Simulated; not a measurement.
# CH6FNSi: the cost of one run

Program: an electronic-structure code, Gaussian basis. Level of theory: PBE0-D4/def2-SVP. These are calculated values, not measurements.

16 further runs of the same task are left out: 16 set aside as unsound or not needed. Runs told in other sessions of the task aren't counted.

**1. Starting geometry**

The first end: 10 atoms, charge 0, spin multiplicity 1.

Atoms are counted from 1 here; the program's logs count them from 0.

Bond lengths: Si1–F2 1.610 Å, Si1–N3 1.701 Å, Si1–H5 1.482 Å, Si1–C6 1.852 Å, N3–H4 1.007 Å, N3–H7 1.007 Å, C6–H8 1.092 Å, C6–H9 1.094 Å, C6–H10 1.092 Å. Angles: F2–Si1–N3 113.3°, F2–Si1–H5 105.1°, F2–Si1–C6 106.7°, N3–Si1–H5 107.3°, N3–Si1–C6 110.0°, H5–Si1–C6 114.3°, Si1–N3–H4 121.6°, Si1–N3–H7 121.2°, H4–N3–H7 111.4°, Si1–C6–H8 110.7°, Si1–C6–H9 110.8°, Si1–C6–H10 110.9°, H8–C6–H9 107.6°, H8–C6–H10 108.5°, H9–C6–H10 108.2°.

As a file:

```
Si    0.2488    0.6132    0.0925
F     1.8396    0.8057    0.2464
N    -0.2598    0.4709   -1.5246
H    -0.1333   -0.3818   -2.0448
H    -0.3457    1.8578    0.6348
C    -0.1973   -0.9178    1.0347
H    -0.2908    1.2715   -2.1340
H     0.1828   -0.8669    2.0574
H     0.2365   -1.8042    0.5636
H    -1.2808   -1.0483    1.0741
```

The second end:

```csv
atom,x (Å),y (Å),z (Å)
Si1,-0.6846,0.6914,0.1204
F2,1.8102,-0.9453,-1.5172
N3,0.0488,0.8968,-1.2868
H4,1.1777,-0.2071,-1.5377
H5,-1.7791,1.5536,0.6405
C6,-0.1744,-0.6963,1.2113
H7,-0.1850,1.6390,-1.9297
H8,0.1775,-0.3196,2.1755
H9,0.6269,-1.2490,0.7162
H10,-1.0179,-1.3636,1.4075
```

**2. The band at PBE0-D4/def2-SVP**

Input file neb/in.yaml:

```yaml
crystal:
  periodic: [false, false, false]
  atoms:
    - {symbol: Si, position_ang: [0.248777, 0.613211, 0.092493]}
    - {symbol: F, position_ang: [1.839587, 0.805651, 0.246381]}
    - {symbol: N, position_ang: [-0.259765, 0.470909, -1.524612]}
    - {symbol: H, position_ang: [-0.133274, -0.381823, -2.044756]}
    - {symbol: H, position_ang: [-0.345740, 1.857786, 0.634792]}
    - {symbol: C, position_ang: [-0.197301, -0.917780, 1.034687]}
    - {symbol: H, position_ang: [-0.290795, 1.271454, -2.134011]}
    - {symbol: H, position_ang: [0.182816, -0.866855, 2.057377]}
    - {symbol: H, position_ang: [0.236452, -1.804204, 0.563552]}
    - {symbol: H, position_ang: [-1.280756, -1.048350, 1.074096]}
basis:
  gaussian: {orbitals: def2-SVP}
hamiltonian: {xc: pbe0, dispersion: d4}
neb:
  images: 5
  climbing: true
  max_iterations: 40
  initial_path: idpp
  final_atoms:
    - {symbol: Si, position_ang: [-0.684650, 0.691428, 0.120394]}
    - {symbol: F, position_ang: [1.810185, -0.945289, -1.517212]}
    - {symbol: N, position_ang: [0.048793, 0.896771, -1.286774]}
    - {symbol: H, position_ang: [1.177727, -0.207129, -1.537702]}
    - {symbol: H, position_ang: [-1.779086, 1.553648, 0.640543]}
    - {symbol: C, position_ang: [-0.174391, -0.696268, 1.211259]}
    - {symbol: H, position_ang: [-0.184973, 1.639014, -1.929708]}
    - {symbol: H, position_ang: [0.177453, -0.319574, 2.175501]}
    - {symbol: H, position_ang: [0.626858, -1.248983, 0.716225]}
    - {symbol: H, position_ang: [-1.017916, -1.363617, 1.407474]}
```

The run is started by

```sh
> dft run in.yaml --threads 4 --pin off --events-out ev --progress --plain --max-ram 9574MiB
```

**Question.** How long does this run take on 4 threads of Arm Neoverse V1, shared host?

About 2.4 min.
